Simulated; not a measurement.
# YbCu4Ni: the cost of one run

Computed with an electronic-structure code (DFT PBE+U (U_eff = 6 eV on Yb 4f), scalar-relativistic, plane waves, PAW, unless a step's input says otherwise).

**1. The structure to begin with**

The structure is cubic, space group F-43m (No. 216). The conventional cell has a = 7.028 Å, b = 7.028 Å, c = 7.028 Å, α = 90.00°, β = 90.00°, γ = 90.00°. Yb (site symmetry -43m) is surrounded by 12 Cu at 2.92 Å and 4 Ni at 3.04 Å. Around Cu (site symmetry 3m) lie 6 Cu at 2.46 to 2.51 Å. Around Ni (site symmetry -43m) lie 12 Cu at 2.91 Å and 4 Yb at 3.04 Å.

Coordinates:

```cif
data_structure
_symmetry_space_group_name_H-M 'F-43m'
_symmetry_Int_Tables_number 216
_cell_length_a 7.0282
_cell_length_b 7.0282
_cell_length_c 7.0282
_cell_angle_alpha 90.000
_cell_angle_beta 90.000
_cell_angle_gamma 90.000
_cell_volume 347.17
loop_
_atom_site_label
_atom_site_type_symbol
_atom_site_symmetry_multiplicity
_atom_site_Wyckoff_symbol
_atom_site_fract_x
_atom_site_fract_y
_atom_site_fract_z
_atom_site_occupancy
Yb1 Yb 4 a 0.00000 0.00000 0.00000 1
Cu1 Cu 16 e 0.37610 0.12390 0.87610 1
Ni1 Ni 4 c 0.25000 0.25000 0.25000 1
```

An earlier run at PBE+U (U_eff = 6 eV on Yb 4f) left this cell at 14.465 Å³/atom and 0.00 GPa (10×10×10 mesh).

**2. Coarse mesh, to find the state of the open shells**

input.yaml reads:

```yaml
crystal:
  lattice:
    - [0.0, 3.514121249, -3.514121249]
    - [0.0, 3.514121249, 3.514121249]
    - [7.028242498, 0.0, 0.0]
  atoms:
    - { symbol: Yb, position: [0.0, 0.0, 0.0] }
    - { symbol: Cu, position: [0.0, 0.7521965504, 0.3760982752] }
    - { symbol: Cu, position: [0.0, 1.2478034496, 0.3760982752] }
    - { symbol: Cu, position: [0.2478034496, 1.0, 0.6239017248] }
    - { symbol: Cu, position: [-0.2478034496, 1.0, 0.6239017248] }
    - { symbol: Ni, position: [0.0, 1.5, 0.75], spin: 0.8 }
    - { symbol: Yb, position: [0.5, 0.5, 0.5] }
    - { symbol: Cu, position: [0.5, 1.2521965503, 0.8760982752] }
    - { symbol: Cu, position: [0.5, 1.7478034496, 0.8760982752] }
    - { symbol: Cu, position: [0.7478034496, 1.5, 1.1239017248] }
    - { symbol: Cu, position: [0.2521965504, 1.5, 1.1239017248] }
    - { symbol: Ni, position: [0.5, 2.0, 1.25], spin: 0.8 }
basis:
  ecutwfc: 420
  ecutrho_ratio: 4
kpoints:
  mp_grid: { grid: [3, 3, 2] }
hamiltonian:
  xc: pbe
  hubbard: { sites: [{ species: Yb, l: f, u_eff: 6.0 }] }
scf:
  occupations: { method: gaussian, width: 0.05 }
output:
  forces: true
  stress: true
  eigenvalues: true
  populations: true
  hubbard: { sites: [{ species: Yb, l: f }] }
magnetization:
  spin_polarized: true
```

The run is started by

```bash
$ dft run input.yaml --threads 4 --pin off --max-ram 10240MiB --backend cpu --events-out ev --progress --plain --runs-dir out
```

**Question.** How long does this run take on 4 threads of AMD EPYC 9R45 (Zen 5), shared host, and how much memory does it need?

About 16 s, with a peak of 1 GiB.
